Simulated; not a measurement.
# YO+ (triplet): energies up the ladder, part 2 of 2

Aim: energies up the ladder, for YO+ (triplet), with the cost of each level. Charge +1. Spin multiplicity 3.

Gaussian bases. The steps go on from the part before.

**8. Single point, wB97M-V/def2-TZVPP**

Contents of input.yaml:

```yaml
crystal:
  periodic: [false, false, false]
  atoms:
    - { symbol: O, position_ang: [0.0, 0.0, -0.0472868] }
    - { symbol: "Y", position_ang: [0.0, 0.0, 1.9331468] }
magnetization:
  spin_polarized: true
  initial_magnetization: 2
total_charge: 1
basis:
  gaussian: { orbitals: def2-TZVPP }
hamiltonian:
  xc: { name: wB97M-V }
```

The run is started by

```bash
dft run input.yaml --threads 2 --pin off --max-ram 5120MiB --backend cpu --events-out ev --progress --plain --runs-dir out
```

Log:

```text
Warning: RAYON_NUM_THREADS=2 ignored (pool sized by the plan → 2); use --threads N
Engine: dft, x86_64-unknown-linux-gnu
Functional definition: wB97M-V
  parameter omega = 0.3/bohr
  parameter cx = 0.15
  parameter cx01 = 1.007
  parameter cx10 = 0.259
  parameter css00 = 0.443
  parameter css04 = -1.437
  parameter css10 = -4.535
  parameter css20 = -3.390
  parameter css43 = 4.278
  parameter cos00 = 1.000
  parameter cos10 = 1.358
  parameter cos20 = 2.924
  parameter cos21 = -8.812
  parameter cos60 = -1.390
  parameter cos61 = 9.142
  parameter b = 6.0
  parameter c = 0.01
  gx(w, u) = 1 - cx + cx01*u + cx10*w
  gss(w, u) = css00 + css04*u^4 + css10*w + css20*w^2 + css43*w^4*u^3
  gos(w, u) = cos00 + cos10*w + (cos20 + cos21*u)*w^2 + (cos60 + cos61*u)*w^6
  exchange = spin_sum(e_x_unif_sr(omega)*gx(b97_w, b97_u_x)) + cx*exact_x_sr(omega) + exact_x_lr(omega)
  correlation = spin_sum(e_c_pw_mod_same_spin*gss(b97_w, b97_u_same))
      + integral(e_c_pw_mod_opposite_spin*gos(b97_w_opposite, b97_u_opposite)) + vv10(b, c)
500 factors; their error is unknown
151 factors; integrals over basis functions are off by at most 9.1e-5 eV
mean field evaluation 1: about -3063.7405 eV, gradient 6.2e1 eV
mean field evaluation 2: about -2967.8670 eV, gradient 1.4e2 eV
mean field evaluation 4: about -3078.6752 eV, gradient 2.0e0 eV
mean field evaluation 8: about -3078.7296 eV, gradient 1.4e-1 eV
mean field evaluation 16: about -3078.7446 eV, gradient 1.6e-3 eV
mean field evaluation 32: about -3079.0336 eV, gradient 6.0e-1 eV
mean field evaluation 64: about -3078.7500 eV, gradient 8.8e-4 eV
mean field evaluation 96: about -3079.0392 eV, gradient 3.8e-6 eV
mean field -3079.03915119 eV, -113.1526017587 hartree, gradient 3.8e-6 eV, S^2 2.004773; 9 other end points of the search recorded, 0 dependent functions left out
reference -3079.03920303 eV, -113.1526036634 hartree; 10, 8 occupied and 77, 79 virtual orbitals, 500 factors
Total energy: -3079.03920303 eV, -113.1526036634 hartree
```

Run time: 42 s. Hardware: 2 threads of Intel Xeon at 2.70GHz, shared host; peak memory 0.36 GiB.

**9. Single point, B2PLYP/def2-TZVPP**

Edit input.yaml of step 8 so:

```diff
@@ -12,2 +12,2 @@
 hamiltonian:
-  xc: { name: wB97M-V }
+  xc: { name: B2PLYP }
```

The run is started by

```bash
dft run input.yaml --threads 2 --pin off --max-ram 5120MiB --backend cpu --events-out ev --progress --plain --runs-dir out
```

Log:

```text
Warning: RAYON_NUM_THREADS=2 ignored (pool sized by the plan → 2); use --threads N
Engine: dft, x86_64-unknown-linux-gnu
Functional definition: B2PLYP
  parameter a = 0.53
  parameter c = 0.27
  exchange = (1 - a)*b88_x + a*exact_x
  correlation = (1 - c)*lyp_c + c*(mp2_os + mp2_ss)
583 factors; integrals over basis functions are off by at most 1.4e-3 eV
mean field evaluation 1: about -3060.6669 eV, gradient 5.9e1 eV
mean field evaluation 2: about -3060.7600 eV, gradient 5.9e1 eV
mean field evaluation 4: about -3073.1481 eV, gradient 1.3e1 eV
mean field evaluation 8: about -3074.3836 eV, gradient 5.5e-1 eV
mean field evaluation 16: about -3074.3884 eV, gradient 7.5e-3 eV
mean field evaluation 32: about -3074.3884 eV, gradient 1.6e-5 eV
mean field evaluation 64: about -3074.4146 eV, gradient 8.7e-1 eV
mean field evaluation 96: about -3074.7092 eV, gradient 4.3e-1 eV
mean field evaluation 128: about -2983.5207 eV, gradient 5.3e1 eV
mean field -3074.71535769 eV, -112.9937052783 hartree, gradient 1.5e-6 eV, S^2 2.005480; 8 other end points of the search recorded, 0 dependent functions left out
1 core orbitals not correlated: weight in the atoms' cores, before any rotation towards them, 1.000 or more for the frozen orbitals, at most 0.000 for the correlated occupied ones
reference -3074.71548149 eV, -112.9937098277 hartree; 9, 7 occupied and 77, 79 virtual orbitals, 583 factors
second order -13.03969532 eV of doubles, -0.00000000 eV of singles
Total energy: -3078.23619923 eV, -113.1230938181 hartree
```

It took 15 s on 2 threads of Intel Xeon at 2.70GHz, shared host; peak memory 0.21 GiB.

**10. Single point, LDA/def2-TZVPP**

Edit input.yaml of step 9 so:

```diff
@@ -12,2 +12,2 @@
 hamiltonian:
-  xc: { name: B2PLYP }
+  xc: lda
```

The run is started by

```bash
dft run input.yaml --threads 2 --pin off --max-ram 5120MiB --backend cpu --events-out ev --progress --plain --runs-dir out
```

Log:

```text
Warning: RAYON_NUM_THREADS=2 ignored (pool sized by the plan → 2); use --threads N
Engine: dft, x86_64-unknown-linux-gnu
Functional definition: SPW92
  exchange = slater_x
  correlation = pw_c
500 factors; their error is unknown
mean field evaluation 1: about -3041.8337 eV, gradient 7.3e1 eV
mean field evaluation 2: about -2812.8940 eV, gradient 1.5e2 eV
mean field evaluation 4: about -3060.4565 eV, gradient 2.4e1 eV
mean field evaluation 8: about -3063.4532 eV, gradient 3.4e0 eV
mean field evaluation 16: about -3063.4978 eV, gradient 1.5e-3 eV
mean field evaluation 32: about -3061.8873 eV, gradient 1.3e-2 eV
mean field evaluation 64: about -3063.4978 eV, gradient 3.5e-6 eV
mean field evaluation 96: about -3063.4804 eV, gradient 1.6e0 eV
mean field evaluation 128: about -3062.0236 eV, gradient 1.0e0 eV
mean field evaluation 160: about -3063.3933 eV, gradient 6.4e-1 eV
mean field -3063.49777293 eV, -112.5814666420 hartree, gradient 4.1e-6 eV, S^2 2.002984; 14 other end points of the search recorded, 0 dependent functions left out
reference -3063.49781135 eV, -112.5814680537 hartree; 10, 8 occupied and 77, 79 virtual orbitals, 500 factors
Total energy: -3063.49781135 eV, -112.5814680537 hartree
```

Run time: 7 s. Hardware: 2 threads of Intel Xeon at 2.70GHz, shared host; peak memory 0.17 GiB.

**11. Single point, PBE0-D4/def2-SVP**

Edit input.yaml of step 10 so:

```diff
@@ -10,4 +10,5 @@
 basis:
-  gaussian: { orbitals: def2-TZVPP }
+  gaussian: { orbitals: def2-SVP }
 hamiltonian:
-  xc: lda
+  xc: pbe0
+  dispersion: d4
```

The run is started by

```bash
dft run input.yaml --threads 2 --pin off --max-ram 5120MiB --backend cpu --events-out ev --progress --plain --runs-dir out
```

Log:

```text
Warning: RAYON_NUM_THREADS=2 ignored (pool sized by the plan → 2); use --threads N
Engine: dft, x86_64-unknown-linux-gnu
Functional definition: PBE0
  parameter a = 0.25
  parameter kappa = 0.804
  parameter beta = 0.06672455060314922
  exchange = (1 - a)*pbe_x(kappa = kappa, mu = beta*pi^2/3) + a*exact_x
  correlation = pbe_c(beta = beta)
441 factors; integrals over basis functions are off by at most 7.0e-4 eV
mean field evaluation 1: about -3061.9557 eV, gradient 5.6e1 eV
mean field evaluation 2: about -2870.2620 eV, gradient 1.3e2 eV
mean field evaluation 4: about -3076.2145 eV, gradient 4.8e0 eV
mean field evaluation 8: about -3076.3402 eV, gradient 2.3e-1 eV
mean field evaluation 16: about -3076.3646 eV, gradient 1.1e-1 eV
mean field evaluation 32: about -3076.2719 eV, gradient 4.9e-1 eV
mean field -3076.36918301 eV, -113.0544822376 hartree, gradient 1.4e-5 eV, S^2 2.003463; 4 other end points of the search recorded, 0 dependent functions left out
reference -3076.36922189 eV, -113.0544836664 hartree; 10, 8 occupied and 35, 37 virtual orbitals, 441 factors
Total energy: -3076.39892166 eV, -113.0555751130 hartree
```

It took 4 s on 2 threads of Intel Xeon at 2.70GHz, shared host; peak memory 0.13 GiB.

**12. Single point, PBE-D4/def2-SVP**

Edit input.yaml of step 11 so:

```diff
@@ -12,3 +12,3 @@
 hamiltonian:
-  xc: pbe0
+  xc: pbe
   dispersion: d4
```

The run is started by

```bash
dft run input.yaml --threads 2 --pin off --max-ram 5120MiB --backend cpu --events-out ev --progress --plain --runs-dir out
```

Log:

```text
Warning: RAYON_NUM_THREADS=2 ignored (pool sized by the plan → 2); use --threads N
Engine: dft, x86_64-unknown-linux-gnu
Functional definition: PBE
  parameter kappa = 0.804
  parameter beta = 0.06672455060314922
  exchange = pbe_x(kappa = kappa, mu = beta*pi^2/3)
  correlation = pbe_c(beta = beta)
432 factors; their error is unknown
mean field evaluation 1: about -3057.1693 eV, gradient 6.3e1 eV
mean field evaluation 2: about -2836.5761 eV, gradient 1.4e2 eV
mean field evaluation 4: about -3074.9524 eV, gradient 1.6e1 eV
mean field evaluation 8: about -3076.8070 eV, gradient 3.0e-1 eV
mean field evaluation 16: about -3076.8037 eV, gradient 9.4e-4 eV
mean field evaluation 32: about -3076.1699 eV, gradient 4.3e0 eV
mean field evaluation 64: about -3076.8037 eV, gradient 1.5e-4 eV
mean field evaluation 96: about -3076.0674 eV, gradient 1.9e0 eV
mean field evaluation 128: about -3076.3081 eV, gradient 9.0e-1 eV
mean field -3076.80367679 eV, -113.0704495898 hartree, gradient 8.4e-6 eV, S^2 2.002617; 14 other end points of the search recorded, 0 dependent functions left out
reference -3076.80372751 eV, -113.0704514534 hartree; 10, 8 occupied and 35, 37 virtual orbitals, 432 factors
Total energy: -3076.83938554 eV, -113.0717618619 hartree
```

It took 7.6 s on 2 threads of Intel Xeon at 2.70GHz, shared host; peak memory 0.14 GiB.

**13. Geometries side by side**

| level | O1–Y2 (Å) | rotational constants (MHz) | highest frequency (cm⁻¹) | CPU time |
| --- | --- | --- | --- | --- |
| PBE0-D4/def2-TZVPP | 1.9804 | 9505.2 | 671 | 38 s |

Constants are for the commonest isotopes at the equilibrium geometry; times are CPU times of the relaxations.

**14. Total energies**

```csv
level,energy (eV),CPU time
PBE-D4/def2-TZVPP,-3079.6215,27 s
r2SCAN-D4/def2-TZVPP,-3081.1425,55 s
B3LYP-D4/def2-TZVPP,-3082.0707,12 s
wB97M-V/def2-TZVPP,-3079.0392,80 s
B2PLYP/def2-TZVPP,-3078.2362,28 s
LDA/def2-TZVPP,-3063.4978,12 s
PBE0-D4/def2-SVP,-3076.3989,7.1 s
PBE-D4/def2-SVP,-3076.8394,14 s
```

**15. Outcome**

The summary covers parts 1 to 2.

| quantity | value |
| --- | --- |
| O1–Y2 at PBE0-D4/def2-TZVPP | 1.980 Å |
| frequencies at PBE0-D4/def2-TZVPP | 671 cm⁻¹ |
| energy at PBE-D4/def2-SVP | -3076.839 eV |

What this shows: No mode is imaginary, so the geometry is a minimum. These totals serve in differences with atoms or fragments at the same level; alone they don't rank the methods. Heavy atoms carry effective core potentials in def2 sets, and spin-orbit coupling is left out.
